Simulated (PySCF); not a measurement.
# FeH6O6 (-3): ligand-field states, part 2 of 2

PySCF 2.14.0. Atoms count from 0. Earlier steps stand in the parts before.

### 5 Ligand-field states: state-averaged CASSCF (axial bond length × 1.05) in water

The job: settings as JSON, then the geometry in Å.

```
{"job": {"kind": "lf", "basis": {"metal": "x2c-TZVPall", "ligand": "x2c-SVPall"}, "nevpt": true, "solvent": "water", "reuse": true}, "charge": -3, "metal": "Fe", "open_shell": "d5"}
Fe     0.000000     0.000000     0.000000
O      0.000000     0.000000     2.073700
H      0.800000     0.000000     2.613700
O      0.000000     0.000000    -2.073700
H     -0.800000     0.000000    -2.613700
O      1.975000     0.000000     0.000000
H      2.515000     0.800000     0.000000
O     -1.975000     0.000000     0.000000
H     -2.515000    -0.800000     0.000000
O      0.000000     1.975000     0.000000
H      0.000000     2.515000     0.800000
O     -0.000000    -1.975000     0.000000
H     -0.000000    -2.515000    -0.800000
```

With the program's defaults for keys left out, this is: state-averaged CASSCF of the metal d shell, SC-NEVPT2 on the averaged canonical orbitals, state-interaction spin-orbit coupling.

The log of the run:

```text
basis functions 162, electrons 83, active (5e, 5o)
start from the orbitals of the previous structure
stage 1: DIIS on the effective Fock matrix, level shift 0.30
cycle   1  E = -1722.4519042127  dE = -1.722e+03  max|g| = 2.891e+00
cycle   2  E = -1723.9724741547  dE = -1.521e+00  max|g| = 2.311e-01
cycle   3  E = -1724.0064737977  dE = -3.400e-02  max|g| = 1.438e-01
cycle   4  E = -1723.9641944939  dE =  4.228e-02  max|g| = 2.801e-01
cycle   5  E = -1723.8761113204  dE =  8.808e-02  max|g| = 3.532e-01
cycle   6  E = -1723.7151217413  dE =  1.610e-01  max|g| = 5.390e-01
cycle   7  E = -1723.6788998045  dE =  3.622e-02  max|g| = 5.479e-01
cycle   8  E = -1723.6285374837  dE =  5.036e-02  max|g| = 5.676e-01
cycle   9  E = -1723.5336531843  dE =  9.488e-02  max|g| = 6.812e-01
cycle  10  E = -1723.3966237961  dE =  1.370e-01  max|g| = 6.136e-01
cycle  11  E = -1723.3273170593  dE =  6.931e-02  max|g| = 5.551e-01
cycle  12  E = -1723.3546407719  dE = -2.732e-02  max|g| = 6.284e-01
cycle  13  E = -1723.6434241174  dE = -2.888e-01  max|g| = 3.667e-01
cycle  14  E = -1723.6528515254  dE = -9.427e-03  max|g| = 4.240e-01
cycle  15  E = -1723.4953402217  dE =  1.575e-01  max|g| = 6.440e-01
stage 2: quasi-Newton rotations from the point of smallest gradient
cycle  17  E = -1724.0580580097  dE = -5.158e-02  max|g| = 3.496e-02
cycle  18  E = -1724.0621067150  dE = -4.049e-03  max|g| = 4.519e-02
cycle  19  E = -1724.0644843882  dE = -2.378e-03  max|g| = 8.338e-03
cycle  20  E = -1724.0645640708  dE = -7.968e-05  max|g| = 2.992e-03
cycle  21  E = -1724.0645972505  dE = -3.318e-05  max|g| = 6.543e-04
cycle  22  E = -1724.0645985276  dE = -1.277e-06  max|g| = 2.077e-04
cycle  23  E = -1724.0645986910  dE = -1.633e-07  max|g| = 4.120e-05
cycle  24  E = -1724.0645986987  dE = -7.701e-09  max|g| = 1.617e-05
cycle  25  E = -1724.0645986994  dE = -7.715e-10  max|g| = 6.363e-06
converged average energy = -1724.0645986994

 mult deg   label        CASSCF/cm-1   NEVPT2/cm-1
   6   1   6Ag                 0.0           0.0
   4   1   4Ag             23591.0       16494.0
   4   1   4Ag             24809.4       17832.5
   4   1   4Ag             25130.5       18421.2
   2   1   2Ag             32258.3       20865.2
   2   1   2Ag             32404.6       21141.8
   2   1   2Ag             32843.7       21882.9
   4   1   4Ag             29850.7       23897.2
   4   1   4Ag             30234.6       24515.1
   4   1   4Ag             31549.0       26797.7
   4   1   4Ag             33095.0       30253.4
   4   1   4Ag             32987.7       30347.1
   4   1   4Ag             33415.3       30724.7
   2   1   2Ag             39194.6       31986.9
   2   1   2Ag             40048.3       32944.4
   2   1   2Ag             40271.4       33277.1
   4   1   4Ag             38837.9       33624.9
   2   1   2Ag             40591.8       33848.3
   4   1   4Ag             39091.5       33960.7
   2   1   2Ag             41232.1       33987.1
   4   1   4Ag             39686.1       34224.7
   2   1   2Ag             42488.8       35631.6
   4   1   4Ag             40921.8       36099.5
   2   1   2Ag             42844.2       36254.0
   4   1   4Ag             41426.0       36725.8
   2   1   2Ag             44025.8       37671.1
   2   1   2Ag             44570.5       38514.7
   2   1   2Ag             49345.8       42355.3
   2   1   2Ag             50290.8       43005.2
   4   1   4Ag             45463.4       43288.9
   2   1   2Ag             50710.0       43628.6
   2   1   2Ag             49651.9       43925.3
   2   1   2Ag             47071.6       44009.0
   2   1   2Ag             50896.9       44015.1
   4   1   4Ag             46069.2       44330.3
   2   1   2Ag             51982.9       44362.4
   2   1   2Ag             50083.3       44557.8
   4   1   4Ag             47066.0       45243.9
   2   1   2Ag             49955.7       45561.4
   2   1   2Ag             53763.9       45658.8
   2   1   2Ag             54015.4       46359.8
   2   1   2Ag             55958.4       48522.0
   4   1   4Ag             55523.5       48859.6
   2   1   2Ag             57530.1       49959.8
   2   1   2Ag             57164.2       51223.0
   2   1   2Ag             57651.8       51504.9
   2   1   2Ag             57833.0       51678.7
   2   1   2Ag             58741.7       51684.7
   2   1   2Ag             57959.8       51906.2
   4   1   4Ag             57898.1       52393.9
   2   1   2Ag             60786.3       52804.2
   4   1   4Ag             58179.4       52919.2
   4   1   4Ag             58705.2       53940.9
   2   1   2Ag             60979.3       54123.3
   2   1   2Ag             61340.6       54609.4
   2   1   2Ag             59227.0       54677.5
   2   1   2Ag             61268.4       55092.1
   2   1   2Ag             60877.2       55465.4
   2   1   2Ag             61800.4       56296.9
   4   1   4Ag             60492.6       56702.5

spin-orbit levels / cm-1
      0.00  x2  6Ag 1.00
      0.54  x2  6Ag 1.00
      1.44  x2  6Ag 1.00
  16455.05  x2  4Ag 0.98
  16492.69  x2  4Ag 0.99
  17772.80  x2  4Ag 0.97
  17841.31  x2  4Ag 0.99
  18351.41  x2  4Ag 0.96
  18426.91  x2  4Ag 0.99
  20768.97  x2  2Ag 0.62 2Ag 0.27 2Ag 0.05
  21330.65  x2  2Ag 0.65 2Ag 0.31
  21992.25  x2  2Ag 0.91 2Ag 0.04
  23887.99  x2  4Ag 0.96 4Ag 0.03
  23931.38  x2  4Ag 0.98
  24547.53  x2  4Ag 0.97
  24555.30  x2  4Ag 0.97
  26805.64  x2  4Ag 1.00
  26814.10  x2  4Ag 1.00
  30220.26  x2  4Ag 0.91 4Ag 0.07
  30226.40  x2  4Ag 0.91 4Ag 0.07
  30308.21  x2  4Ag 0.86 4Ag 0.10
  30322.73  x2  4Ag 0.94 4Ag 0.05
  30665.85  x2  4Ag 0.93 2Ag 0.04
  30714.29  x2  4Ag 0.99
  32088.96  x2  2Ag 0.91 4Ag 0.05
  32895.05  x2  2Ag 0.91 4Ag 0.05
  33307.31  x2  2Ag 0.89
  33519.63  x2  4Ag 0.75 4Ag 0.20
  33570.60  x2  4Ag 0.83 4Ag 0.07 4Ag 0.04
  33852.08  x2  4Ag 0.41 2Ag 0.34 4Ag 0.13
```

Wall time 15 s (1 thread of Arm Neoverse V1, shared host); peak memory 0.46 GiB.

From this job:

| quantity | value |
| --- | --- |
| spin-orbit constant ζ | 439 cm⁻¹ |

Powder susceptibility:

| T (K) | χT (cm³ K/mol) | μ(eff) |
| --- | --- | --- |
| 2 | 4.343 | 5.89 |
| 20 | 4.383 | 5.92 |
| 100 | 4.384 | 5.92 |
| 300 | 4.384 | 5.92 |

### 6 Ligand-field states: state-averaged CASSCF (axial bond length × 1.1) in water

The job, as its differences from that of step 5:

```diff
@@ -2,6 +2,6 @@
 Fe     0.000000     0.000000     0.000000
-O      0.000000     0.000000     2.073700
-H      0.800000     0.000000     2.613700
-O      0.000000     0.000000    -2.073700
-H     -0.800000     0.000000    -2.613700
+O      0.000000     0.000000     2.172500
+H      0.800000     0.000000     2.712500
+O      0.000000     0.000000    -2.172500
+H     -0.800000     0.000000    -2.712500
 O      1.975000     0.000000     0.000000
```

Method: state-averaged CASSCF of the metal d shell, SC-NEVPT2 on the averaged canonical orbitals, state-interaction spin-orbit coupling.

The log of the run:

```text
basis functions 162, electrons 83, active (5e, 5o)
start from the orbitals of the previous structure
stage 1: DIIS on the effective Fock matrix, level shift 0.30
cycle   1  E = -1723.8330591272  dE = -1.724e+03  max|g| = 8.480e-01
cycle   2  E = -1724.0470448004  dE = -2.140e-01  max|g| = 9.524e-02
cycle   3  E = -1724.0027565954  dE =  4.429e-02  max|g| = 2.186e-01
cycle   4  E = -1723.9434374527  dE =  5.932e-02  max|g| = 3.688e-01
cycle   5  E = -1723.7458571265  dE =  1.976e-01  max|g| = 4.677e-01
cycle   6  E = -1723.1728882299  dE =  5.730e-01  max|g| = 8.640e-01
cycle   7  E = -1722.2863087504  dE =  8.866e-01  max|g| = 1.147e+00
cycle   8  E = -1721.5706741620  dE =  7.156e-01  max|g| = 1.441e+00
cycle   9  E = -1721.6022961795  dE = -3.162e-02  max|g| = 1.400e+00
cycle  10  E = -1721.8071370258  dE = -2.048e-01  max|g| = 1.324e+00
cycle  11  E = -1721.8071743064  dE = -3.728e-05  max|g| = 1.338e+00
cycle  12  E = -1721.5844735283  dE =  2.227e-01  max|g| = 1.444e+00
cycle  13  E = -1721.3013069239  dE =  2.832e-01  max|g| = 1.555e+00
cycle  14  E = -1720.9522359819  dE =  3.491e-01  max|g| = 1.688e+00
cycle  15  E = -1722.1414408737  dE = -1.189e+00  max|g| = 9.001e-01
stage 2: quasi-Newton rotations from the point of smallest gradient
cycle  17  E = -1724.0631491892  dE = -1.610e-02  max|g| = 1.455e-02
cycle  18  E = -1724.0637772431  dE = -6.281e-04  max|g| = 3.105e-03
cycle  19  E = -1724.0638041380  dE = -2.689e-05  max|g| = 2.296e-03
cycle  20  E = -1724.0638112217  dE = -7.084e-06  max|g| = 2.857e-04
cycle  21  E = -1724.0638114651  dE = -2.434e-07  max|g| = 1.718e-04
cycle  22  E = -1724.0638115311  dE = -6.601e-08  max|g| = 3.250e-05
cycle  23  E = -1724.0638115345  dE = -3.394e-09  max|g| = 9.687e-06
converged average energy = -1724.0638115345

 mult deg   label        CASSCF/cm-1   NEVPT2/cm-1
   6   1   6Ag                 0.0           0.0
   4   1   4Ag             23451.1       16213.8
   4   1   4Ag             25159.4       17920.9
   4   1   4Ag             25697.2       18931.7
   2   1   2Ag             33623.9       22492.9
   2   1   2Ag             33822.9       22881.4
   2   1   2Ag             34373.3       23897.8
   4   1   4Ag             30445.4       24892.7
   4   1   4Ag             30911.9       25766.4
   4   1   4Ag             32616.1       28818.2
   4   1   4Ag             32486.1       29205.4
   4   1   4Ag             33051.6       30376.1
   4   1   4Ag             33520.5       30849.4
   2   1   2Ag             39171.3       31836.2
   2   1   2Ag             40418.4       33218.0
   2   1   2Ag             41088.6       33673.0
   4   1   4Ag             38899.7       33685.7
   2   1   2Ag             40882.0       33745.3
   4   1   4Ag             39193.5       34175.0
   2   1   2Ag             41440.0       34793.0
   4   1   4Ag             40432.2       34824.3
   4   1   4Ag             40280.0       35321.6
   2   1   2Ag             43360.0       36630.3
   4   1   4Ag             41567.3       36870.6
   2   1   2Ag             43883.3       37661.9
   2   1   2Ag             44089.8       37823.8
   2   1   2Ag             45488.6       40092.5
   4   1   4Ag             44602.0       42298.3
   2   1   2Ag             48669.9       42525.9
   2   1   2Ag             50617.9       42689.6
   2   1   2Ag             49049.9       43212.8
   4   1   4Ag             45215.2       43297.9
   2   1   2Ag             50969.1       43350.8
   2   1   2Ag             50010.5       43758.7
   2   1   2Ag             47223.6       44169.9
   2   1   2Ag             51389.1       44858.8
   2   1   2Ag             49803.7       45259.5
   4   1   4Ag             47228.6       45421.5
   2   1   2Ag             53407.7       45845.4
   2   1   2Ag             52749.5       45854.8
   2   1   2Ag             53652.5       46501.7
   2   1   2Ag             57441.6       49859.3
   2   1   2Ag             57061.1       49966.7
   2   1   2Ag             56452.0       50084.4
   2   1   2Ag             56824.1       50230.1
   4   1   4Ag             56910.2       50862.8
   2   1   2Ag             57979.7       51701.2
   4   1   4Ag             57715.6       51958.9
   2   1   2Ag             58324.1       52206.2
   4   1   4Ag             58018.5       52521.6
   2   1   2Ag             59008.8       52785.8
   2   1   2Ag             59115.6       53588.8
   2   1   2Ag             61217.8       54072.0
   4   1   4Ag             58801.9       54076.3
   4   1   4Ag             58877.7       54364.5
   2   1   2Ag             61605.2       54646.2
   2   1   2Ag             61082.2       55280.6
   2   1   2Ag             61655.5       55517.1
   2   1   2Ag             60904.6       56006.2
   2   1   2Ag             62522.3       57845.0

spin-orbit levels / cm-1
      0.00  x2  6Ag 1.00
      0.84  x2  6Ag 1.00
      2.28  x2  6Ag 1.00
  16192.83  x2  4Ag 0.99
  16216.45  x2  4Ag 0.99
  17884.87  x2  4Ag 0.99
  17939.33  x2  4Ag 0.99
  18883.47  x2  4Ag 0.98
  18951.40  x2  4Ag 0.99
  22392.65  x2  2Ag 0.70 2Ag 0.24 2Ag 0.03
  23005.47  x2  2Ag 0.71 2Ag 0.26
  23932.59  x2  2Ag 0.92
  24875.02  x2  4Ag 0.97
  24946.87  x2  4Ag 0.97
  25801.92  x2  4Ag 0.97
  25827.08  x2  4Ag 0.96
  28815.50  x2  4Ag 0.99
  28831.12  x2  4Ag 1.00
  29192.80  x2  4Ag 0.99
  29197.14  x2  4Ag 0.99
  30341.06  x2  4Ag 0.95
  30358.39  x2  4Ag 0.99
  30760.01  x2  4Ag 0.90 2Ag 0.07
  30845.39  x2  4Ag 1.00
  31969.13  x2  2Ag 0.89 4Ag 0.09
  33178.65  x2  2Ag 0.88 4Ag 0.08
  33593.87  x2  4Ag 0.44 2Ag 0.40 2Ag 0.09
  33615.13  x2  4Ag 0.67 2Ag 0.13 4Ag 0.12
  33684.42  x2  4Ag 0.57 2Ag 0.21 2Ag 0.14
  33849.04  x2  2Ag 0.68 2Ag 0.22 4Ag 0.05
```

It took 14 s on 1 thread of Arm Neoverse V1, shared host; peak memory 0.46 GiB.

From this job:

| quantity | value |
| --- | --- |
| spin-orbit constant ζ | 439 cm⁻¹ |

Powder susceptibility:

| T (K) | χT (cm³ K/mol) | μ(eff) |
| --- | --- | --- |
| 2 | 4.291 | 5.86 |
| 20 | 4.383 | 5.92 |
| 100 | 4.384 | 5.92 |
| 300 | 4.384 | 5.92 |

### 7 Ligand-field states: state-averaged CASSCF (axial bond length × 1.2) in water

The job, as its differences from that of step 6:

```diff
@@ -2,6 +2,6 @@
 Fe     0.000000     0.000000     0.000000
-O      0.000000     0.000000     2.172500
-H      0.800000     0.000000     2.712500
-O      0.000000     0.000000    -2.172500
-H     -0.800000     0.000000    -2.712500
+O      0.000000     0.000000     2.370000
+H      0.800000     0.000000     2.910000
+O      0.000000     0.000000    -2.370000
+H     -0.800000     0.000000    -2.910000
 O      1.975000     0.000000     0.000000
```

Level: state-averaged CASSCF of the metal d shell, SC-NEVPT2 on the averaged canonical orbitals, state-interaction spin-orbit coupling.

The log of the run:

```text
basis functions 162, electrons 83, active (5e, 5o)
start from the orbitals of the previous structure
stage 1: DIIS on the effective Fock matrix, level shift 0.30
cycle   1  E = -1723.5664451184  dE = -1.724e+03  max|g| = 8.832e-01
cycle   2  E = -1723.9989469931  dE = -4.325e-01  max|g| = 1.452e-01
cycle   3  E = -1723.8741060770  dE =  1.248e-01  max|g| = 4.723e-01
cycle   4  E = -1723.7297200809  dE =  1.444e-01  max|g| = 5.988e-01
cycle   5  E = -1723.3015132546  dE =  4.282e-01  max|g| = 8.645e-01
cycle   6  E = -1722.9564551874  dE =  3.451e-01  max|g| = 9.737e-01
cycle   7  E = -1722.6960530660  dE =  2.604e-01  max|g| = 1.039e+00
cycle   8  E = -1722.4911888391  dE =  2.049e-01  max|g| = 1.161e+00
cycle   9  E = -1722.4419668561  dE =  4.922e-02  max|g| = 8.230e-01
cycle  10  E = -1722.4748454534  dE = -3.288e-02  max|g| = 1.048e+00
cycle  11  E = -1722.5590450173  dE = -8.420e-02  max|g| = 9.738e-01
cycle  12  E = -1722.7278638836  dE = -1.688e-01  max|g| = 7.599e-01
cycle  13  E = -1722.7023779178  dE =  2.549e-02  max|g| = 6.434e-01
cycle  14  E = -1722.4278175464  dE =  2.746e-01  max|g| = 7.960e-01
cycle  15  E = -1722.8871208030  dE = -4.593e-01  max|g| = 6.782e-01
stage 2: quasi-Newton rotations from the point of smallest gradient
cycle  17  E = -1724.0505855524  dE = -5.164e-02  max|g| = 3.541e-02
cycle  18  E = -1724.0525713068  dE = -1.986e-03  max|g| = 2.954e-02
cycle  19  E = -1724.0532387230  dE = -6.674e-04  max|g| = 5.647e-03
cycle  20  E = -1724.0532721208  dE = -3.340e-05  max|g| = 1.143e-03
cycle  21  E = -1724.0532744274  dE = -2.307e-06  max|g| = 4.234e-04
cycle  22  E = -1724.0532747780  dE = -3.506e-07  max|g| = 5.896e-05
cycle  23  E = -1724.0532747970  dE = -1.903e-08  max|g| = 2.266e-05
cycle  24  E = -1724.0532747997  dE = -2.681e-09  max|g| = 1.010e-05
cycle  25  E = -1724.0532748000  dE = -3.474e-10  max|g| = 4.045e-06
converged average energy = -1724.0532748000

 mult deg   label        CASSCF/cm-1   NEVPT2/cm-1
   6   1   6Ag                 0.0           0.0
   4   1   4Ag             23083.9       15555.5
   4   1   4Ag             24706.8       16797.9
   4   1   4Ag             25517.7       18381.5
   2   1   2Ag             35343.7       24799.9
   2   1   2Ag             35581.6       25294.8
   4   1   4Ag             30558.2       25895.0
   2   1   2Ag             36224.9       26644.8
   4   1   4Ag             31724.1       27229.0
   4   1   4Ag             32221.3       28292.4
   4   1   4Ag             32994.4       30302.5
   4   1   4Ag             33548.4       30654.2
   4   1   4Ag             33619.0       30984.0
   2   1   2Ag             38893.7       31296.5
   2   1   2Ag             40574.5       32702.6
   2   1   2Ag             40457.3       32841.7
   2   1   2Ag             41188.4       33587.6
   4   1   4Ag             38794.5       33977.9
   4   1   4Ag             39061.8       34395.2
   4   1   4Ag             39212.6       34437.0
   2   1   2Ag             41987.7       35158.0
   4   1   4Ag             41421.9       36307.8
   4   1   4Ag             41723.6       36956.8
   2   1   2Ag             44149.8       37010.8
   2   1   2Ag             43475.9       37027.4
   2   1   2Ag             44893.3       38722.6
   2   1   2Ag             46665.2       39814.2
   4   1   4Ag             43349.2       40016.7
   2   1   2Ag             47361.0       40946.4
   4   1   4Ag             43930.6       41166.9
   2   1   2Ag             46553.6       42336.7
   2   1   2Ag             50673.3       42812.1
   2   1   2Ag             49766.0       43297.5
   2   1   2Ag             51053.1       43472.2
   2   1   2Ag             47278.8       44079.8
   2   1   2Ag             49219.4       44147.9
   2   1   2Ag             51358.9       44632.7
   2   1   2Ag             52092.7       45488.7
   4   1   4Ag             47506.1       45797.4
   2   1   2Ag             52891.2       46183.6
   2   1   2Ag             53020.3       46629.6
   2   1   2Ag             54087.4       47147.4
   2   1   2Ag             56275.1       47748.2
   2   1   2Ag             57430.6       50952.3
   4   1   4Ag             57010.0       51269.3
   4   1   4Ag             57550.2       51571.8
   4   1   4Ag             57828.7       51986.1
   2   1   2Ag             58260.3       52189.3
   2   1   2Ag             58172.1       52251.5
   2   1   2Ag             58735.8       52597.9
   2   1   2Ag             58566.8       52815.4
   2   1   2Ag             58952.7       53195.9
   4   1   4Ag             58837.5       54144.4
   2   1   2Ag             62107.3       54736.5
   2   1   2Ag             59731.1       55280.0
   2   1   2Ag             62546.1       55358.7
   4   1   4Ag             60035.3       55410.9
   2   1   2Ag             61403.9       55674.4
   2   1   2Ag             60265.4       56048.3
   2   1   2Ag             62188.3       57280.6

spin-orbit levels / cm-1
      0.00  x2  6Ag 1.00
      1.15  x2  6Ag 1.00
      3.20  x2  6Ag 1.00
  15541.45  x2  4Ag 0.99
  15555.51  x2  4Ag 0.99
  16779.12  x2  4Ag 0.99
  16831.88  x2  4Ag 0.98
  18362.39  x2  4Ag 0.99
  18410.49  x2  4Ag 0.99
  24692.16  x2  2Ag 0.78 2Ag 0.18
  25359.21  x2  2Ag 0.77 2Ag 0.20
  25886.44  x2  4Ag 0.98
  25893.85  x2  4Ag 0.99
  26627.62  x2  2Ag 0.93 4Ag 0.04
  27225.14  x2  4Ag 0.98
  27299.18  x2  4Ag 0.96
  28316.58  x2  4Ag 0.98
  28361.98  x2  4Ag 0.95 2Ag 0.04
  30270.47  x2  4Ag 0.94 2Ag 0.05
  30292.46  x2  4Ag 0.99
  30622.85  x2  4Ag 0.97
  30667.19  x2  4Ag 0.99
  30772.87  x2  4Ag 0.69 2Ag 0.25 4Ag 0.04
  30982.66  x2  4Ag 0.99
  31560.76  x2  2Ag 0.69 4Ag 0.29
  32665.64  x2  2Ag 0.94
  32879.47  x2  2Ag 0.93
  33636.08  x2  2Ag 0.93
  33868.35  x2  4Ag 0.81 4Ag 0.15 4Ag 0.04
  33955.02  x2  4Ag 0.88 4Ag 0.04 4Ag 0.03
```

It took 15 s on 1 thread of Arm Neoverse V1, shared host; peak memory 0.48 GiB.

In short:

| quantity | value |
| --- | --- |
| spin-orbit constant ζ | 439 cm⁻¹ |

Powder susceptibility:

| T (K) | χT (cm³ K/mol) | μ(eff) |
| --- | --- | --- |
| 2 | 4.223 | 5.81 |
| 20 | 4.382 | 5.92 |
| 100 | 4.384 | 5.92 |
| 300 | 4.384 | 5.92 |

### 8 The runs side by side

From the NEVPT2 states (cm⁻¹; the spread is that of the fitted one-electron ligand-field levels):

| step | setting | ground state | next state | orbital spread | Racah B | ζ | μ(eff), 300 K |
| --- | --- | --- | --- | --- | --- | --- | --- |
| 2 | as given | 6Ag | 4Eg at 16662 | 13895 | 1035 | 438 | 5.92 |
| 3 | axial bond length × 0.9 | 6Ag | 4Ag at 9817 | 21568 | 1057 | 435 | 5.92 |
| 4 | axial bond length × 0.95 | 6Ag | 4Ag at 13762 | 17360 | 1046 | 437 | 5.92 |
| 5 | axial bond length × 1.05 | 6Ag | 4Ag at 16494 | 14717 | 1038 | 439 | 5.92 |
| 6 | axial bond length × 1.1 | 6Ag | 4Ag at 16214 | 15541 | 1042 | 439 | 5.92 |
| 7 | axial bond length × 1.2 | 6Ag | 4Ag at 15556 | 17028 | 1050 | 439 | 5.92 |

### 9 What came out

What follows sums up all 2 parts.

```
                                                                 quantity       value
           spin-orbit constant ζ (step 2, state-averaged CASSCF in water)    438 cm⁻¹
        ground multiplicity, μ(eff) at 300 K (step 2, 6 donors at 1.98 Å)  6, 5.92 μB
ground multiplicity, μ(eff) at 300 K (step 3, 6 donors at 1.78 to 1.98 Å)  6, 5.92 μB
ground multiplicity, μ(eff) at 300 K (step 4, 6 donors at 1.88 to 1.98 Å)  6, 5.92 μB
ground multiplicity, μ(eff) at 300 K (step 5, 6 donors at 1.98 to 2.07 Å)  6, 5.92 μB
ground multiplicity, μ(eff) at 300 K (step 6, 6 donors at 1.98 to 2.17 Å)  6, 5.92 μB
ground multiplicity, μ(eff) at 300 K (step 7, 6 donors at 1.98 to 2.37 Å)  6, 5.92 μB
```

**Reading.** In step 2, χT goes from 4.38 at 2 K to 4.38 cm³ K/mol at 300 K: nearly flat, so one level governs the whole range. The spread of the ligand-field levels runs from 13895 cm⁻¹ (as given) to 21568 cm⁻¹ (axial bond length × 0.9); μ(eff) at 300 K: 5.92 μB.
